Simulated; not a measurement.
**La3AlN: what a guessed cell relaxes into**

The task: take a trial cell of La3AlN to zero force and stress.

Method: DFT PBE, scalar-relativistic, plane waves, PAW.

## (1) Starting point

Symmetry: P6/mmm, No. 191, hexagonal system. The conventional cell has a = 5.612 Å, b = 5.612 Å, c = 4.912 Å, α = 90.00°, β = 90.00°, γ = 120.00°. La (site symmetry mmm) has 4 La at 2.81 Å and 2 Al at 2.81 Å as nearest neighbours. Al (site symmetry 6/mmm) is surrounded by 2 N at 2.46 Å and 6 La at 2.81 Å. Around N (site symmetry 6/mmm) lie 2 Al at 2.46 Å.

Structure file:

```cif
data_structure
_symmetry_space_group_name_H-M 'P 1'
_symmetry_Int_Tables_number 1
_cell_length_a 5.6116
_cell_length_b 5.6116
_cell_length_c 4.9124
_cell_angle_alpha 90.000
_cell_angle_beta 90.000
_cell_angle_gamma 120.000
_cell_volume 133.97
loop_
_atom_site_label
_atom_site_type_symbol
_atom_site_fract_x
_atom_site_fract_y
_atom_site_fract_z
_atom_site_occupancy
La1 La 0.50000 0.00000 0.00000 1
La2 La 0.00000 0.50000 0.00000 1
La3 La 0.50000 0.50000 0.00000 1
Al1 Al 0.00000 0.00000 0.00000 1
N1 N 0.00000 0.00000 0.50000 1
```

A structure generator made this guess: random cell by space group and Wyckoff sites (P6/mmm, No. 191). The dimensions are guesses.

## (2) A first look at the guess

The input, input.yaml:

```yaml
crystal:
  lattice:
    - [5.61164925, 0.0, 0.0]
    - [-2.80582462, 4.85983081, 0.0]
    - [0.0, 0.0, 4.91243908]
  atoms:
    - { symbol: La, position: [0.5, 0.0, 0.0] }
    - { symbol: La, position: [0.0, 0.5, 0.0] }
    - { symbol: La, position: [0.5, 0.5, 0.0] }
    - { symbol: Al, position: [0.0, 0.0, 0.0] }
    - { symbol: "N", position: [0.0, 0.0, 0.5] }
basis:
  ecutwfc: 420
kpoints:
  mp_grid: { grid: [6, 6, 4] }
hamiltonian:
  xc: pbe
scf:
  occupations: { method: gaussian, width: 0.1 }
  lower_state_search: "off"
output:
  forces: true
  stress: true
  eigenvalues: true
```

Started as:

```
$ dft run input.yaml --threads 1 --pin off --max-ram 2560MiB --backend cpu --events-out ev --progress --plain --runs-dir out
```

What it wrote (excerpt; [...] marks lines left out):

```text
[...]
SCF converged after 8 iterations
Free energy (F): -19663.290385 eV
[...]
E sigma→0 (E₀):  -19663.270710 eV
Entropy (-TS):   -0.039350 eV (-7.870 meV/atom)
Fermi energy:    9.747123 eV
[...]
--- Forces (eV/Å), atoms counted from 1 ---
  atom   1  La     0.00000000     0.00000000    -0.00000000
  atom   2  La     0.00000000    -0.00000000     0.00000000
  atom   3  La     0.00000000    -0.00000000     0.00000000
  atom   4  Al    -0.00000000    -0.00000000     0.00000000
  atom   5  N      0.00000000     0.00000000     0.00000000
[...]
--- Stress (GPa, compression-positive) ---
       31.532335      -0.000000       0.000000
       -0.000000      31.532335       0.000000
        0.000000       0.000000     -17.148955
  P = ⅓ Tr σ = 15.3052 GPa (153.052 kbar)
--- Band table (eV; the first three rows and the last of 21) ---
  k-point 0: bands = ["-23.4826", "-21.8163", "-21.8163", "-10.3239", "-8.2939", "-8.2939", "-7.0033", "-5.6193", "-5.6193", "-4.2224", "-3.3448", "-3.3448", "-2.5925", "4.1800", "6.9836", "8.1153", "8.5710", "8.5710", "8.6235", "8.7517", "9.0214", "9.0214", "9.9748", "9.9748", "11.0965", [...]
[...]
```

Run time: 18 s. Hardware: 1 thread of Intel Xeon at 2.50GHz (Skylake/Cascade Lake), shared host; peak memory 0.43 GiB.

From the probe: pressure 15.3 GPa, largest force 0.00 eV/Å, gap on this mesh none (metal). A guess like this is first relaxed loosely on the coarse mesh.

## (3) Rough relaxation on the coarse mesh

input.yaml, as its differences from that of step 2:

```diff
@@ -24 +24,6 @@
   eigenvalues: true
+relax:
+  adjacent_minimum: "off"
+  f_tol: 0.04
+  max_steps: 70
+  cell: { stress_tol: 0.4 }
```

Started as:

```
$ dft run input.yaml --threads 1 --pin off --max-ram 2560MiB --backend cpu --events-out ev --progress --plain --runs-dir out
```

What it wrote:

```text
Warning: RAYON_NUM_THREADS=1 ignored (pool sized by the plan → 1); use --threads N
Engine: dft, x86_64-unknown-linux-gnu
Pseudopotentials: kind: paw
Pseudopotential: La, paw, valence charge 11, recommended cutoff 420 eV (normal), La.paw
Pseudopotential: Al, paw, valence charge 3, recommended cutoff 420 eV (normal), Al.paw
Pseudopotential: N, paw, valence charge 5, recommended cutoff 420 eV (normal), N.paw
Functional definition: PBE
  parameter kappa = 0.804
  parameter beta = 0.06672455060314922
  exchange = pbe_x(kappa = kappa, mu = beta*pi^2/3)
  correlation = pbe_c(beta = beta)
Crystal: 5 atoms, lattice volume = 133.970 Å³
Basis set: ecut = 420 eV, 2633 PW (Γ), exchange–correlation on 80×80×72 points (8 copies of the dense FFT grid, shifted against one another)
Bands: 26, of which v1, the nominal top of the filled ones, is band 21 counted from 1 (20 counted from 0)
Symmetry: 24 space group operations
Space group: P6/mmm (ITA 191), of the structure as read, at distance tolerance 5.1e-5 Å
k-points: 21 of 144
Non-local potential: La, projectors of the file, l = 0: 3, l = 1: 2, l = 2: 2, l = 3: 3
Non-local potential: Al, projectors of the file, l = 0: 2, l = 1: 2, l = 2: 1
Non-local potential: N, projectors of the file, l = 0: 2, l = 1: 2, l = 2: 1
PAW form: soft (Blöchl's): semilocal exchange-correlation on the pseudo side does not see the compensation charge
PAW one-centre angular grid: La, 590 points (default); XC on 64 Gauss nodes
PAW one-centre angular grid: Al, 110 points (default); XC on 64 Gauss nodes
PAW one-centre angular grid: N, 110 points (default); XC on 64 Gauss nodes
Initial density: superposition of atomic densities (neutral atoms: chi_scale 0, normalization atom), corrected by the library's trained network
Initial wavefunctions: pseudopotential atomic-orbital guess
Functional: x = pbe(κ = 0.804, μ = 0.2195149727645171), c = pbe(β = 0.06672455060314922)
SCF iter   1: F=—  HF=-19663.328097 eV  |F-HF|=—  |Δ(HF+E_count)|=         —  Δρ=1.51e-2  dr2=4.87e-1  ethr=1.77e-3  ⟨swp⟩=4.7  Hψ=2701  notcnv=0
preconditioner: auto → Kerker (q_TF=auto, 2.240 Å⁻¹)  [metal: Δε(μ)=0.036 eV  Ē_g=10.442 eV  σ=0.100 eV  W_gap=0.20  n_scr=26 (ndim 8)  ℏωp=18.6 eV  f_vac=0.000  D(μ)=8.45/eV (n_scr^D=70)]
SCF iter   2: F=—  HF=-19663.290637 eV  |F-HF|=—  |Δ(HF+E_count)|=   3.75e-2  Δρ=5.97e-3  dr2=7.28e-2  ethr=1.19e-3  ⟨swp⟩=2.1  Hψ=824  notcnv=0  defer=11
SCF iter   3: F=—  HF=-19663.289946 eV  |F-HF|=—  |Δ(HF+E_count)|=   6.90e-4  Δρ=1.62e-3  dr2=3.01e-3  ethr=1.78e-4  ⟨swp⟩=2.0  Hψ=746  notcnv=0  defer=11
SCF iter   4: F=—  HF=-19663.290379 eV  |F-HF|=—  |Δ(HF+E_count)|=   4.33e-4  Δρ=6.40e-4  dr2=9.84e-4  ethr=7.34e-6  ⟨swp⟩=2.0  Hψ=864  notcnv=0  defer=11
SCF iter   5: F=—  HF=-19663.290356 eV  |F-HF|=—  |Δ(HF+E_count)|=   2.36e-5  Δρ=1.10e-4  dr2=3.79e-5  ethr=2.40e-6  ⟨swp⟩=2.0  Hψ=606  notcnv=0  defer=11
SCF iter   6: F=—  HF=-19663.290384 eV  |F-HF|=—  |Δ(HF+E_count)|=   2.83e-5  Δρ=5.34e-5  dr2=7.20e-6  ethr=9.25e-8  ⟨swp⟩=2.0  Hψ=790  notcnv=0  defer=11
SCF iter   7: F=—  HF=-19663.290385 eV  |F-HF|=—  |Δ(HF+E_count)|=   1.30e-6  Δρ=1.05e-5  dr2=3.15e-7  ethr=1.76e-8  ⟨swp⟩=2.1  Hψ=778  notcnv=0  defer=11
SCF iter   8: F=-19663.290385 eV  HF=-19663.290385 eV  |F-HF|=6.29e-10  |Δ(HF+E_count)|=   4.22e-8  Δρ=2.77e-6  dr2=2.30e-8  ethr=2.44e-10  ⟨swp⟩=10.2  Hψ=2680  notcnv=0
SCF 1 converged in 8 iterations: F = -19663.290385 eV  dr2 = 2.30e-8
relax step   1: F+E_penalty+E_count = -19663.29038521 eV  Δ(F+E_penalty+E_count) = +0.000e0 eV  max|allowed force component| = 1.052e-29 eV/Å  Δτ_max = 0.0000 Å  P = +15.305 GPa  Ω = 133.970 Å³  (8 SCF iters, dr2 threshold 1.00e-7 eV, accepted)
Crystal: 5 atoms, lattice volume = 143.247 Å³
Basis set: ecut = 420 eV, 2799 PW (Γ), exchange–correlation on 80×80×72 points (8 copies of the dense FFT grid, shifted against one another)
Initial density: handed on by an earlier stage of this run
Initial wavefunctions: those handed on with the density
SCF iter   1: F=—  HF=-19665.906794 eV  |F-HF|=—  |Δ(HF+E_count)|=         —  Δρ=2.19e-2  dr2=1.64e0  ethr=3.10e-3  ⟨swp⟩=11.8  Hψ=3632  notcnv=0
preconditioner: auto → Kerker (q_TF=auto, 2.215 Å⁻¹)  [metal: Δε(μ)=0.028 eV  Ē_g=10.424 eV  σ=0.100 eV  W_gap=0.16  n_scr=26 (ndim 8)  ℏωp=18.0 eV  f_vac=0.000  D(μ)=6.86/eV (n_scr^D=70)]
SCF iter   2: F=—  HF=-19665.727086 eV  |F-HF|=—  |Δ(HF+E_count)|=   1.80e-1  Δρ=7.98e-3  dr2=2.71e-1  ethr=3.10e-3  ⟨swp⟩=2.8  Hψ=848  notcnv=0  defer=6
SCF iter   3: F=—  HF=-19665.683931 eV  |F-HF|=—  |Δ(HF+E_count)|=   4.32e-2  Δρ=2.40e-3  dr2=2.12e-2  ethr=6.61e-4  ⟨swp⟩=2.6  Hψ=798  notcnv=0  defer=6
SCF iter   4: F=—  HF=-19665.677833 eV  |F-HF|=—  |Δ(HF+E_count)|=   6.10e-3  Δρ=9.27e-4  dr2=2.20e-3  ethr=5.17e-5  ⟨swp⟩=2.0  Hψ=985  notcnv=0  defer=6
SCF iter   5: F=—  HF=-19665.677757 eV  |F-HF|=—  |Δ(HF+E_count)|=   7.67e-5  Δρ=3.65e-4  dr2=4.28e-4  ethr=5.37e-6  ⟨swp⟩=2.0  Hψ=673  notcnv=0  defer=7
SCF iter   6: F=—  HF=-19665.677654 eV  |F-HF|=—  |Δ(HF+E_count)|=   1.03e-4  Δρ=1.08e-4  dr2=3.36e-5  ethr=1.04e-6  ⟨swp⟩=2.4  Hψ=796  notcnv=0  defer=7
SCF iter   7: F=—  HF=-19665.677661 eV  |F-HF|=—  |Δ(HF+E_count)|=   7.07e-6  Δρ=3.22e-5  dr2=1.59e-6  ethr=8.20e-8  ⟨swp⟩=2.0  Hψ=872  notcnv=0  defer=7
SCF iter   8: F=-19665.677662 eV  HF=-19665.677662 eV  |F-HF|=8.22e-8  |Δ(HF+E_count)|=   5.98e-7  Δρ=7.43e-6  dr2=1.26e-7  ethr=1.22e-9  ⟨swp⟩=10.6  Hψ=3430  notcnv=0
SCF 2 converged in 8 iterations: F = -19665.677662 eV  dr2 = 1.26e-7
relax step   2: F+E_penalty+E_count = -19665.67766181 eV  Δ(F+E_penalty+E_count) = -2.387e0 eV  max|allowed force component| = 1.683e-29 eV/Å  Δτ_max = 0.0000 Å  P = +6.645 GPa  Ω = 143.247 Å³  energy of the carried Pulay correction = -4.462e-3 eV  (8 SCF iters, dr2 threshold 5.00e-7 eV, accepted)
Crystal: 5 atoms, lattice volume = 144.273 Å³
Basis set: ecut = 420 eV, 2829 PW (Γ), exchange–correlation on 80×80×72 points (8 copies of the dense FFT grid, shifted against one another)
iter 1 solved again at ethr=7.52e-4 eV; its pass at ethr=3.10e-3 eV (dr2=3.08e-1 eV) is discarded
SCF iter   1: F=—  HF=-19667.175658 eV  |F-HF|=—  |Δ(HF+E_count)|=         —  Δρ=9.85e-3  dr2=3.07e-1  ethr=7.52e-4  ⟨swp⟩=1.8  Hψ=4480  notcnv=0
preconditioner: auto → Resta (q_TF=auto, 2.212 Å⁻¹)  ε∞=3.9  [insulator: Δε(μ)=0.164 eV  Ē_g=10.715 eV  σ=0.100 eV  W_gap=0.66  n_scr=26 (ndim 8)  ℏωp=18.2 eV  f_vac=0.000  D(μ)=3.73/eV (n_scr^D=26)  ε∞_Penn≈3.9]
SCF iter   2: F=—  HF=-19667.121757 eV  |F-HF|=—  |Δ(HF+E_count)|=   5.39e-2  Δρ=3.93e-3  dr2=4.62e-2  ethr=7.49e-4  ⟨swp⟩=3.4  Hψ=810  notcnv=0
preconditioner: auto → Kerker (q_TF=auto, 2.212 Å⁻¹)  [metal: Δε(μ)=0.103 eV  Ē_g=10.535 eV  σ=0.100 eV  W_gap=0.49  n_scr=26 (ndim 8)  ℏωp=18.0 eV  f_vac=0.000  D(μ)=3.85/eV (n_scr^D=26)]
SCF iter   3: F=—  HF=-19667.111023 eV  |F-HF|=—  |Δ(HF+E_count)|=   1.07e-2  Δρ=9.93e-4  dr2=2.28e-3  ethr=1.13e-4  ⟨swp⟩=2.8  Hψ=951  notcnv=0
SCF iter   4: F=—  HF=-19667.110731 eV  |F-HF|=—  |Δ(HF+E_count)|=   2.92e-4  Δρ=2.50e-4  dr2=1.45e-4  ethr=5.56e-6  ⟨swp⟩=2.4  Hψ=937  notcnv=0
SCF iter   5: F=—  HF=-19667.110643 eV  |F-HF|=—  |Δ(HF+E_count)|=   8.82e-5  Δρ=7.37e-5  dr2=1.36e-5  ethr=3.55e-7  ⟨swp⟩=2.3  Hψ=920  notcnv=0
SCF iter   6: F=—  HF=-19667.110646 eV  |F-HF|=—  |Δ(HF+E_count)|=   3.12e-6  Δρ=2.23e-5  dr2=1.51e-6  ethr=3.31e-8  ⟨swp⟩=2.2  Hψ=823  notcnv=0
SCF iter   7: F=-19667.110646 eV  HF=-19667.110646 eV  |F-HF|=1.47e-8  |Δ(HF+E_count)|=   3.15e-7  Δρ=4.97e-6  dr2=7.51e-8  ethr=1.22e-9  ⟨swp⟩=9.9  Hψ=3566  notcnv=0
SCF 3 converged in 7 iterations: F = -19667.110646 eV  dr2 = 7.51e-8
relax step   3: F+E_penalty+E_count = -19667.11064620 eV  Δ(F+E_penalty+E_count) = -1.433e0 eV  max|allowed force component| = 5.259e-30 eV/Å  Δτ_max = 0.0000 Å  P = +2.863 GPa  Ω = 144.273 Å³  energy of the carried Pulay correction = -4.970e-3 eV  (7 SCF iters, dr2 threshold 5.00e-7 eV, accepted)
[... from here on, the SCF cycles and remarks between the steps are left out ...]
relax step   4: F+E_penalty+E_count = -19668.15540407 eV  Δ(F+E_penalty+E_count) = -1.045e0 eV  max|allowed force component| = 1.578e-30 eV/Å  Δτ_max = 0.0000 Å  P = +1.157 GPa  Ω = 142.179 Å³  energy of the carried Pulay correction = -4.037e-3 eV  (7 SCF iters, dr2 threshold 5.00e-7 eV, accepted)
relax step   5: F+E_penalty+E_count = -19668.99152807 eV  Δ(F+E_penalty+E_count) = -8.361e-1 eV  max|allowed force component| = 8.625e-30 eV/Å  Δτ_max = 0.0000 Å  P = +0.787 GPa  Ω = 138.717 Å³  energy of the carried Pulay correction = -2.436e-3 eV  (7 SCF iters, dr2 threshold 5.00e-7 eV, accepted)
relax step   6: F+E_penalty+E_count = -19669.66591522 eV  Δ(F+E_penalty+E_count) = -6.744e-1 eV  max|allowed force component| = 7.310e-30 eV/Å  Δτ_max = 0.0000 Å  P = +0.783 GPa  Ω = 136.319 Å³  energy of the carried Pulay correction = -1.316e-3 eV  (7 SCF iters, dr2 threshold 5.00e-7 eV, accepted)
relax step   7: F+E_penalty+E_count = -19669.92240483 eV  Δ(F+E_penalty+E_count) = -2.565e-1 eV  max|allowed force component| = 3.405e-30 eV/Å  Δτ_max = 0.0000 Å  P = -0.834 GPa  Ω = 141.138 Å³  energy of the carried Pulay correction = -3.654e-3 eV  (7 SCF iters, dr2 threshold 5.00e-7 eV, accepted)
relax step   8: F+E_penalty+E_count = -19669.93145874 eV  Δ(F+E_penalty+E_count) = -9.054e-3 eV  max|allowed force component| = 1.194e-29 eV/Å  Δτ_max = 0.0000 Å  P = +0.124 GPa  Ω = 138.338 Å³  energy of the carried Pulay correction = -2.324e-3 eV  (7 SCF iters, dr2 threshold 5.00e-7 eV, accepted)
relax step   9: F+E_penalty+E_count = -19670.05321493 eV  Δ(F+E_penalty+E_count) = -1.218e-1 eV  max|allowed force component| = 1.010e-29 eV/Å  Δτ_max = 0.0000 Å  P = +1.053 GPa  Ω = 138.338 Å³  stress off target by 1.53e0 GPa  SCF on the basis re-selected at this cell (its energy is not comparable with the rows above)  (6 SCF iters)
relax step  10: F+E_penalty+E_count = -19670.07120434 eV  Δ(F+E_penalty+E_count) = -1.799e-2 eV  max|allowed force component| = 5.785e-30 eV/Å  Δτ_max = 0.0000 Å  P = +0.289 GPa  Ω = 141.348 Å³  energy of the carried Pulay correction = -1.399e-3 eV  (7 SCF iters, dr2 threshold 5.00e-7 eV, accepted)
iter 1 solved again at ethr=1.93e-6 eV; its pass at ethr=3.10e-3 eV (dr2=7.92e-4 eV) is discarded
SCF iter   1: F=—  HF=-19670.072616 eV  |F-HF|=—  |Δ(HF+E_count)|=         —  Δρ=5.08e-5  dr2=7.44e-7  ethr=1.93e-6  ⟨swp⟩=4.1  Hψ=4038  notcnv=0
eigensolver tolerance schedule: the retry pair's looser diagonalisation over-reported the residual by 1063.38 of it (diagonalisation noise at 1.97 of the residual, at the tolerance the schedule requests for it); recorded, not acted on — ethr = c·dr2/N_el stays at c = 1.0e-1
preconditioner: auto → Kerker (q_TF=auto, 2.220 Å⁻¹)  [metal: Δε(μ)=0.030 eV  Ē_g=10.999 eV  σ=0.100 eV  W_gap=0.16  n_scr=32 (ndim 8)  ℏωp=18.5 eV  f_vac=0.000  D(μ)=4.78/eV (n_scr^D=32)]
SCF iter   2: F=—  HF=-19670.072649 eV  |F-HF|=—  |Δ(HF+E_count)|=   3.36e-5  Δρ=2.58e-5  dr2=2.51e-7  ethr=1.82e-9  ⟨swp⟩=2.9  Hψ=1137  notcnv=0
SCF iter   3: F=—  HF=-19670.072650 eV  |F-HF|=—  |Δ(HF+E_count)|=   6.81e-7  Δρ=1.27e-5  dr2=4.01e-8  ethr=6.13e-10  ⟨swp⟩=2.0  Hψ=694  notcnv=0
SCF iter   4: F=-19670.072650 eV  HF=-19670.072650 eV  |F-HF|=1.56e-10  |Δ(HF+E_count)|=   2.36e-7  Δρ=1.28e-6  dr2=1.98e-9  ethr=7.80e-12  ⟨swp⟩=6.4  Hψ=2692  notcnv=0
SCF 11 converged in 4 iterations: F = -19670.072650 eV  dr2 = 1.98e-9
relax step  11: F+E_penalty+E_count = -19670.07265033 eV  Δ(F+E_penalty+E_count) = -1.446e-3 eV  max|allowed force component| = 1.315e-30 eV/Å  Δτ_max = 0.0000 Å  P = +0.290 GPa  Ω = 141.348 Å³  stress off target by 3.72e-1 GPa  SCF on the basis re-selected at this cell (its energy is not comparable with the rows above)  (4 SCF iters)
basis re-selected at this cell: Δ(F+E_penalty+E_count) = -1.446e-3 eV, ΔP = +0.001 GPa vs the last step (what re-selecting the basis moved, of the pressure what is left beyond the Pulay correction that the steps carried, after the strain that the cell walked since its last selection, with what the two solves' SCF thresholds leave and, on support functions, any second-order correction that the steps lacked; it is no measure of the basis error at this ecutwfc). This SCF's stress stands 3.72e-1 GPa from its target on what of the cell is left free (relax.cell.stress_tol is 4.00e-1 GPa) and its largest allowed force component is 1.31e-30 eV/Å (relax.f_tol is 4.00e-2 eV/Å): within both
SCF converged after 4 iterations
Free energy (F): -19670.072650 eV
Harris-Foulkes:  -19670.072650 eV  (|F-HF|=1.56e-10)
Internal energy: -19670.048773 eV  (E = F + TS)
E sigma→0 (E₀):  -19670.060712 eV
Entropy (-TS):   -0.023877 eV (-4.775 meV/atom)
Fermi energy:    9.813606 eV
--- Per-component energies (eV) ---
  E_band       = -153.083784
  E_kinetic    = 731.914373
  E_local      = -1326.830996  (includes V_loc(G=0)·N_el)
  E_nonlocal   = 340.874437
  E_hartree    = 429.106080
  E_xc         = -517.330247
  E_vxc        = -547.366835  (∫ρ·V_xc dr)
  E_paw        = -16841.431007  (= ΣΔE_a)
  E_vpaw       = -209.887626  (= ΣTr[D̂ρ^β])
  E_aug_tail   = 0.000084  (compensation charges beyond the density's cutoff)
  E_ewald      = -2486.351498
  E_smearing   = -0.023877  (= −TS)
  E_closure    = -0.000000  (closes the sum)
  Σ components = -19670.072650   (vs F -19670.072650, Δ=0.00e0)
--- Forces (eV/Å), atoms counted from 1 ---
  atom   1  La    -0.00000000     0.00000000     0.00000000
  atom   2  La     0.00000000     0.00000000     0.00000000
  atom   3  La     0.00000000     0.00000000     0.00000000
  atom   4  Al     0.00000000    -0.00000000     0.00000000
  atom   5  N     -0.00000000     0.00000000     0.00000000
  max |Σ_I F_I| component: 7.89e-31 eV/Å
--- Stress (GPa, compression-positive) ---
        0.372004      -0.000000       0.000000
        0.000000       0.372004       0.000000
        0.000000       0.000000       0.126822
  P = ⅓ Tr σ = 0.2903 GPa (2.903 kbar)
--- Band table (eV; the first three rows and the last of 21) ---
  k-point 0: bands = ["-23.2576", "-22.9428", "-22.9428", "-8.0832", "-7.3863", "-7.3863", "-6.4958", "-6.2161", "-6.2161", "-6.2056", "-5.8581", "-5.8581", "-4.6418", "5.4587", "6.6086", "6.6086", "6.9825", "7.5037", "8.6559", "8.9040", "8.9040", "10.0231", "10.0231", "10.8662", "11.0557", "11.2013"]
  k-point 1: bands = ["-23.2083", "-22.8965", "-22.8965", "-8.0056", "-7.3179", "-7.3179", "-7.0420", "-6.6959", "-6.6959", "-6.1603", "-5.8153", "-5.8153", "-4.4026", "3.8855", "6.7246", "6.7246", "8.0621", "8.5476", "8.6648", "9.2463", "9.2463", "10.0617", "10.5066", "10.5066", "11.0864", "11.2400"]
  k-point 2: bands = ["-23.1581", "-22.8495", "-22.8495", "-7.9256", "-7.5283", "-7.2477", "-7.2477", "-7.1331", "-7.1331", "-6.1143", "-5.7718", "-5.7718", "-4.1362", "2.8797", "6.7705", "6.7705", "7.5452", "8.5862", "9.6293", "9.6305", "9.6305", "10.2678", "10.2678", "10.8160", "10.8160", "10.8462"]
  k-point 20: bands = ["-23.0075", "-23.0075", "-22.8504", "-7.3330", "-7.3330", "-7.1751", "-7.1751", "-7.1376", "-7.0326", "-6.4587", "-6.4587", "-6.0654", "-4.1537", "3.1799", "7.1671", "7.1671", "8.7398", "8.7398", "9.0661", "9.0661", "9.3298", "10.3877", "10.3877", "10.5357", "10.7845", "10.7845"]
--- Relaxed structure (9 steps of the walk, 9 accepted, 2 SCFs on fresh bases) ---
  F+E_penalty+E_count = -19670.07265033 eV   max|allowed force component| = 1.315e-30 eV/Å   (the final SCF, on the basis selected at the relaxed cell)
  cell:  # Å, volume = 141.3481 Å³
    - [6.718423462971735, -3.4560994421442e-9, 2.3233826417482616e-33]
    - [-3.3592117284927974, 5.8183253940429935, -7.958534306292435e-34]
    - [1.171027410808657e-33, 4.314311513505578e-34, 3.615968054926147]
  atoms:
    - { symbol: La, position: [0.5, 5.169878828456423e-26, 2.7245485308822508e-34] }
    - { symbol: La, position: [2.7755575615628914e-17, 0.5, -2.6231855625279815e-34] }
    - { symbol: La, position: [0.5, 0.5, 4.1505535263478256e-35] }
    - { symbol: Al, position: [5.195705414972271e-35, -3.4510748567572943e-35, -5.068148417713517e-35] }
    - { symbol: N, position: [6.630847768412527e-35, -4.441814050118276e-35, 0.49999999999999994] }
```

It took 4.6 min on 1 thread of Intel Xeon at 2.50GHz (Skylake/Cascade Lake), shared host; peak memory 0.44 GiB.

Step by step:

```csv
step,E - E(step 1) (eV/cell),largest force component (eV/Å),pressure (GPa),volume (Å³)
1,0.0000,0.0000,15.31,133.97
2,-2.3873,0.0000,6.64,143.25
3,-3.8203,0.0000,2.86,144.27
4,-4.8650,0.0000,1.16,142.18
5,-5.7011,0.0000,0.79,138.72
6,-6.3755,0.0000,0.78,136.32
7,-6.6320,0.0000,-0.83,141.14
8,-6.6411,0.0000,0.12,138.34
9,-6.7628,0.0000,1.05,138.34
10,-6.7808,0.0000,0.29,141.35
11,-6.7823,0.0000,0.29,141.35
```

Step 1 is the start. Steps 9, 11 each repeat the geometry before them on a plane-wave basis chosen anew, so the energy can jump there without any move.

|  | before | after | change |
| --- | --- | --- | --- |
| a (Å) | 5.612 | 6.718 | +19.7 % |
| b (Å) | 5.612 | 6.718 | +19.7 % |
| c (Å) | 4.912 | 3.616 | -26.4 % |
| volume (Å³/atom) | 26.79 | 28.27 | +5.5 % |
| shortest distance (Å) | 2.456 | 1.808 | -26.4 % |
| space group (0.01 Å) | P6/mmm | P6/mmm | same |

The run keeps the 24 symmetry operations of the start, so it could not have lowered the symmetry.

[end of part 1 of 3]
